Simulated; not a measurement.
# SnI2: response at fixed volumes

The task, for SnI2: find the volume at zero pressure and compute its response at set volumes.

Computed with an electronic-structure code (DFT PBEsol, scalar-relativistic, plane waves, PAW, unless a step's input says otherwise).

1 further run of the same task is left out (it didn't finish).

### Step 1. The structure to begin with

Symmetry: Fm-3m, No. 225, cubic system. Conventional cell: a = 7.612 Å, b = 7.612 Å, c = 7.612 Å, α = 90.00°, β = 90.00°, γ = 90.00°. Around Sn (site symmetry m-3m) lie 8 I at 3.30 Å. I (site symmetry -43m) has 4 Sn at 3.30 Å as nearest neighbours.

Coordinates:

```cif
data_structure
_symmetry_space_group_name_H-M 'P 1'
_symmetry_Int_Tables_number 1
_cell_length_a 5.3823
_cell_length_b 5.3823
_cell_length_c 5.3823
_cell_angle_alpha 60.000
_cell_angle_beta 60.000
_cell_angle_gamma 60.000
_cell_volume 110.26
loop_
_atom_site_label
_atom_site_type_symbol
_atom_site_fract_x
_atom_site_fract_y
_atom_site_fract_z
_atom_site_occupancy
Sn1 Sn 0.00000 0.00000 0.00000 1
I1 I 0.25000 0.25000 0.25000 1
I2 I 0.75000 0.75000 0.75000 1
```

This is a trial structure built by rule; it need not be a known or stable form of this composition.

The cell is the ideal cubic fluorite prototype; whether it is the stable structure of this composition wasn't checked.

### Step 2. Coarse point 1 of the search for the rest volume

The input, input.yaml:

```yaml
crystal:
  lattice:
    - [0.0, 3.8058929745, 3.8058929745]
    - [3.8058929745, 0.0, 3.8058929745]
    - [3.8058929745, 3.8058929745, 0.0]
  atoms:
    - { symbol: Sn, position: [0.0, 0.0, 0.0] }
    - { symbol: I, position: [0.25, 0.25, 0.25] }
    - { symbol: I, position: [0.75, 0.75, 0.75] }
basis:
  ecutwfc: 420
kpoints:
  mp_grid: { grid: [4, 4, 4] }
hamiltonian:
  xc: pbesol
scf:
  occupations: { method: gaussian, width: 0.05 }
output:
  forces: true
  stress: true
  eigenvalues: true
```

Run with:

```sh
dft run input.yaml --threads 1 --pin off --max-ram 1228MiB --backend cpu --events-out ev --progress --plain --runs-dir out
```

The log of the run, shortened:

```text
[...]
SCF converged after 7 iterations
Free energy (F): -20815.457282 eV
[...]
E sigma→0 (E₀):  -20815.457282 eV
Fermi energy:    7.222395 eV
[...]
--- Forces (eV/Å), atoms counted from 1 ---
  atom   1  Sn    -0.00000000     0.00000000    -0.00000000
  atom   2  I      0.00000000    -0.00000000     0.00000000
  atom   3  I      0.00000000     0.00000000     0.00000000
[...]
--- Stress (GPa, compression-positive) ---
        1.034835       0.000000      -0.000000
       -0.000000       1.034835       0.000000
       -0.000000       0.000000       1.034835
  P = ⅓ Tr σ = 1.0348 GPa (10.348 kbar)
--- Band table (eV; the first three rows and the last of 8) ---
[...]
```

It took 3.7 s on 1 thread of an Arm CPU, shared host; peak memory 0.4 GiB.

### Step 3. Coarse point 2 of the search for the rest volume

Edit input.yaml of step 2 so:

```diff
@@ -2,5 +2,5 @@
   lattice:
-    - [0.0, 3.8058929745, 3.8058929745]
-    - [3.8058929745, 0.0, 3.8058929745]
-    - [3.8058929745, 3.8058929745, 0.0]
+    - [0.0, 3.8168018749, 3.8168018749]
+    - [3.8168018749, 0.0, 3.8168018749]
+    - [3.8168018749, 3.8168018749, 0.0]
   atoms:
```

Run with:

```sh
dft run input.yaml --threads 1 --pin off --max-ram 1228MiB --backend cpu --events-out ev --progress --plain --runs-dir out
```

The log of the run, shortened:

```text
[...]
SCF converged after 7 iterations
Free energy (F): -20815.462569 eV
[...]
E sigma→0 (E₀):  -20815.462569 eV
Fermi energy:    7.109615 eV
[...]
--- Forces (eV/Å), atoms counted from 1 ---
  atom   1  Sn    -0.00000000     0.00000000    -0.00000000
  atom   2  I     -0.00000000     0.00000000     0.00000000
  atom   3  I     -0.00000000     0.00000000    -0.00000000
[...]
--- Stress (GPa, compression-positive) ---
        0.736855       0.000000       0.000000
       -0.000000       0.736855      -0.000000
       -0.000000       0.000000       0.736855
  P = ⅓ Tr σ = 0.7369 GPa (7.369 kbar)
--- Band table (eV; the first three rows and the last of 8) ---
[...]
```

Run time: 3.9 s. Hardware: 1 thread of an Arm CPU, shared host; peak memory 0.42 GiB.

### Step 4. Seeking zero pressure, try 3

Edit input.yaml of step 3 so:

```diff
@@ -2,5 +2,5 @@
   lattice:
-    - [0.0, 3.8168018749, 3.8168018749]
-    - [3.8168018749, 0.0, 3.8168018749]
-    - [3.8168018749, 3.8168018749, 0.0]
+    - [0.0, 3.8458910514, 3.8458910514]
+    - [3.8458910514, 0.0, 3.8458910514]
+    - [3.8458910514, 3.8458910514, 0.0]
   atoms:
```

Run with:

```sh
dft run input.yaml --threads 1 --pin off --max-ram 1228MiB --backend cpu --events-out ev --progress --plain --runs-dir out
```

The log of the run, shortened:

```text
[...]
SCF converged after 7 iterations
Free energy (F): -20815.468297 eV
[...]
E sigma→0 (E₀):  -20815.468297 eV
Fermi energy:    6.814933 eV
[...]
--- Forces (eV/Å), atoms counted from 1 ---
  atom   1  Sn    -0.00000000     0.00000000     0.00000000
  atom   2  I     -0.00000000     0.00000000    -0.00000000
  atom   3  I     -0.00000000    -0.00000000    -0.00000000
[...]
--- Stress (GPa, compression-positive) ---
       -0.000527      -0.000000       0.000000
       -0.000000      -0.000527       0.000000
        0.000000      -0.000000      -0.000527
  P = ⅓ Tr σ = -0.0005 GPa (-0.005 kbar)
--- Band table (eV; the first three rows and the last of 8) ---
[...]
```

It took 3.9 s on 1 thread of an Arm CPU, shared host; peak memory 0.42 GiB.

Symmetry fixes shape and atoms, so only the volume is sought, on a coarse mesh:

| try | volume (Å³/atom) | pressure (GPa) |
| --- | --- | --- |
| 1 | 36.752 | 1.03 |
| 2 | 37.069 | 0.74 |
| 3 | 37.923 | 0.00 |

### Step 5. Single point at 1.000 V0

The input, input.yaml:

```yaml
crystal:
  lattice:
    - [0.0, 3.8459, 3.8459]
    - [3.8459, 0.0, 3.8459]
    - [3.8459, 3.8459, 0.0]
  atoms:
    - { symbol: Sn, position: [0.0, 0.0, 0.0] }
    - { symbol: I, position: [0.25, 0.25, 0.25] }
    - { symbol: I, position: [0.75, 0.75, 0.75] }
basis:
  ecutwfc: 420
kpoints:
  mp_grid: { grid: [6, 6, 6] }
hamiltonian:
  xc: pbesol
scf:
  occupations: { method: gaussian, width: 0.02 }
output:
  forces: true
  stress: true
  eigenvalues: true
  write_density: true
  write_potential: true
  elf: true
  volumetric_format: npy
```

Run with:

```sh
dft run input.yaml --threads 1 --pin off --max-ram 1228MiB --backend cpu --events-out ev --progress --plain --runs-dir out
```

The log of the run, shortened:

```text
Warning: RAYON_NUM_THREADS=1 ignored (pool sized by the plan → 1); use --threads N
[...]
Pseudopotentials: kind: paw
Pseudopotential: Sn, paw, valence charge 14, recommended cutoff 420 eV (normal), Sn.paw
Pseudopotential: I, paw, valence charge 17, recommended cutoff 420 eV (normal), I.paw
Functional definition: PBEsol
[...]
Crystal: 3 atoms, lattice volume = 113.769 Å³
Basis set: ecut = 420 eV, 2229 PW (Γ), exchange–correlation on 80×80×80 points (8 copies of the dense FFT grid, shifted against one another)
Bands: 29, of which v1, the nominal top of the filled ones, is band 24 counted from 1 (23 counted from 0)
Symmetry: 48 space group operations
Space group: Fm-3m (ITA 225), of the structure as read, at distance tolerance 4.8e-5 Å
k-points: 16 of 216
[...]
SCF iter   1: F=—  HF=-20815.479277 eV  |F-HF|=—  |Δ(HF+E_count)|=         —  Δρ=2.77e-3  dr2=1.42e-2  ethr=1.77e-3  ⟨swp⟩=8.8  Hψ=2297  notcnv=0
[...]
SCF iter   7: F=-20815.473805 eV  HF=-20815.473805 eV  |F-HF|=1.53e-7  |Δ(HF+E_count)|=   7.51e-7  Δρ=5.14e-6  dr2=5.14e-8  ethr=2.08e-10  ⟨swp⟩=12.9  Hψ=3665  notcnv=0
[...]
SCF converged after 7 iterations
Free energy (F): -20815.473805 eV
[...]
E sigma→0 (E₀):  -20815.473805 eV
Fermi energy:    6.830968 eV
[...]
--- Forces (eV/Å), atoms counted from 1 ---
  atom   1  Sn    -0.00000000     0.00000000     0.00000000
  atom   2  I      0.00000000    -0.00000000     0.00000000
  atom   3  I     -0.00000000    -0.00000000     0.00000000
[...]
--- Stress (GPa, compression-positive) ---
       -0.030308      -0.000000       0.000000
        0.000000      -0.030308      -0.000000
        0.000000       0.000000      -0.030308
  P = ⅓ Tr σ = -0.0303 GPa (-0.303 kbar)
--- Band table (eV; the first three rows and the last of 16) ---
[...]
```

It took 9 s on 1 thread of an Arm CPU, shared host; peak memory 0.44 GiB.

The maps below are laid out on this run's own conventional cell (a, b, c = 7.692, 7.692, 7.692 Å).

Density in a lattice plane of the grid's cell (edges 7.69 and 7.69 Å, at 0.250 of the third edge), which holds I.

Ten even steps from '0' (0.02 e/Å³) to '9' (19.06 e/Å³):
```
000000000000000000000000
000000000000000000000000
000000000000000000000000
000003530000000003530000
000016961000000016961000
000003530000000003530000
000000000000000000000000
000000000000000000000000
000000000000000000000000
000000000000000000000000
000000000000000000000000
000000000000000000000000
000000000000000000000000
000003530000000003530000
000016961000000016961000
000003530000000003530000
000000000000000000000000
000000000000000000000000
000000000000000000000000
000000000000000000000000
```
Columns run along the first of these edges and rows up along the second, over one cell in 24 and 20 even steps from the bottom left corner. Atoms in the plane (fractional): I at (0.25, 0.25), I at (0.75, 0.75), I at (0.25, 0.75), I at (0.75, 0.25).

ELF in the same plane.

Values, 12 rows by 12 columns:
```
0.05 0.24 0.63 0.68 0.63 0.24 0.05 0.24 0.63 0.68 0.63 0.24
0.07 0.63 0.64 0.48 0.64 0.63 0.07 0.63 0.64 0.48 0.64 0.63
0.09 0.68 0.48 0.78 0.48 0.68 0.09 0.68 0.48 0.78 0.48 0.68
0.07 0.63 0.64 0.48 0.64 0.63 0.07 0.63 0.64 0.48 0.64 0.63
0.05 0.24 0.63 0.68 0.63 0.24 0.05 0.24 0.63 0.68 0.63 0.24
0.04 0.05 0.07 0.09 0.07 0.05 0.04 0.05 0.07 0.09 0.07 0.05
0.05 0.24 0.63 0.68 0.63 0.24 0.05 0.24 0.63 0.68 0.63 0.24
0.07 0.63 0.64 0.48 0.64 0.63 0.07 0.63 0.64 0.48 0.64 0.63
0.09 0.68 0.48 0.78 0.48 0.68 0.09 0.68 0.48 0.78 0.48 0.68
0.07 0.63 0.64 0.48 0.64 0.63 0.07 0.63 0.64 0.48 0.64 0.63
0.05 0.24 0.63 0.68 0.63 0.24 0.05 0.24 0.63 0.68 0.63 0.24
0.04 0.05 0.07 0.09 0.07 0.05 0.04 0.05 0.07 0.09 0.07 0.05
```
Columns run along the first of these edges and rows up along the second, over one cell in 12 and 12 even steps from the bottom left corner. Atoms in the plane (fractional): I at (0.25, 0.25), I at (0.75, 0.75), I at (0.25, 0.75), I at (0.75, 0.25).

Both are smooth fields of the valence electrons: close to the nuclei they are not physical.

Outside the cores ELF peaks at 0.74 beside I, off the lines to its neighbours, 1.2 Å from I.

### Step 6. Elastic constants at 1.000 V0

Edit input.yaml of step 5 so:

```diff
@@ -16,3 +16,3 @@
 scf:
-  occupations: { method: gaussian, width: 0.02 }
+  occupations: { method: fixed }
 output:
@@ -21,5 +21,4 @@
   eigenvalues: true
-  write_density: true
-  write_potential: true
-  elf: true
-  volumetric_format: npy
+elastic:
+  mode: relaxed_ion
+  stencil: two_point
```

Run with:

```sh
dft run input.yaml --threads 1 --pin off --max-ram 1228MiB --backend cpu --events-out ev --progress --plain --runs-dir out
```

The log of the run, shortened:

```text
Warning: RAYON_NUM_THREADS=1 ignored (pool sized by the plan → 1); use --threads N
[...]
[... 4 set-up lines as earlier in the session ...]
[...]
Crystal: 3 atoms, lattice volume = 113.769 Å³
Basis set: ecut = 420 eV, 2229 PW (Γ), exchange–correlation on 80×80×80 points (8 copies of the dense FFT grid, shifted against one another)
Bands: 29, of which v1, the nominal top of the filled ones, is band 24 counted from 1 (23 counted from 0)
[... 2 set-up lines as earlier in the session ...]
k-points: 16 of 216
[...]
SCF iter   1: F=—  HF=-20815.479351 eV  |F-HF|=—  |Δ(HF+E_count)|=         —  Δρ=2.79e-3  dr2=1.45e-2  ethr=1.77e-3  ⟨swp⟩=5.4  Hψ=1718  notcnv=0  defer=38
[...]
  moduli (Voigt/Reuss/Hill, GPa): K = 30.57/30.57/30.57   G = 11.52/3.93/7.72   E = 21.37   ν = 0.384
  mechanically stable: yes (min eigenvalue of sym C = 2.51 GPa)
  strain η (Voigt 11):  stress-route row diagonal C_11 = 63.93 GPa, energy-path curvature d²(F+E_count+ΔE)/dδ²/Ω₀ = 63.61 GPa
         δ    σ_11 (GPa)             F (eV)   n_scf  n_hpsi   n_pw
    -2.000e-3      -0.0985      -20815.4737536       9   16381   2240   relax 0 steps, max|allowed force component| 2.78e-17 eV/Å
     2.000e-3       0.1573      -20815.4736566       9   17482   2252   relax 0 steps, max|allowed force component| 2.78e-17 eV/Å
  strain η (Voigt 23):  stress-route row diagonal C_44 = 2.51 GPa, energy-path curvature d²(F+E_count+ΔE)/dδ²/Ω₀ = 2.29 GPa
         δ    σ_23 (GPa)             F (eV)   n_scf  n_hpsi   n_pw
    -2.000e-3      -0.0050      -20815.4737925       2   11065   2252   relax 3 steps, max|allowed force component| 3.44e-8 eV/Å
     2.000e-3       0.0050      -20815.4737925       2   11061   2252   relax 2 steps, max|allowed force component| 2.55e-7 eV/Å
```

It took 2 min on 1 thread of an Arm CPU, shared host; peak memory 0.54 GiB.

Derived from the tensor and the density, 5.437 g/cm³, with v_l = √((B+4G/3)/ρ), v_t = √(G/ρ), v_m = [(2/v_t³+1/v_l³)/3]^(−1/3) and Θ = (ħ/k_B)·v_m·(6π²n/V)^(1/3):

| quantity | value |
| --- | --- |
| bulk modulus B | 30.6 GPa |
| shear modulus G | 7.7 GPa |
| B/G | 3.96 |
| universal anisotropy index | 9.66 |
| sound speeds v_l, v_t | 2742, 1192 m/s |
| Debye temperature Θ | 119 K |

Young's modulus by Cartesian direction:

| direction | E (GPa) |
| --- | --- |
| (1, 0, 0) | 59 |
| (0, 1, 0) | 59 |
| (0, 0, 1) | 59 |
| (1, 1, 0) | 9 |
| (1, 0, 1) | 9 |
| (0, 1, 1) | 9 |
| (1, 1, 1) | 7 |

### Step 7. Results

```
                                            quantity                     value
reference volume V0, last point of the coarse search  37.92 Å³/atom at 0.0 GPa
                           pressure, gap at 1.000 V0          0.0 GPa, 1.36 eV
                         C11, C12, C44 (relaxed-ion)             64, 14, 3 GPa
                        B, G, E (Hill) (relaxed-ion)             31, 8, 21 GPa
                         Poisson ratio (relaxed-ion)                      0.38
                                   Debye temperature                     119 K
```

The tensor is positive definite (least eigenvalue 3 GPa), so the crystal resists every homogeneous strain. By Pugh's rule of thumb B/G = 3.96 (over 1.75) points to a ductile solid (a rule drawn from metals; insulators like this are brittle in practice); Young's modulus ranges from about 7 to 59 GPa with direction. Spin-orbit coupling is left out, which matters for the bands of I.

These are semilocal Kohn-Sham gaps, which aren't the measured quantity. Such gaps usually fall short of the measured ones; spin-orbit coupling, left out here, narrows gaps with I, so the two errors partly cancel.
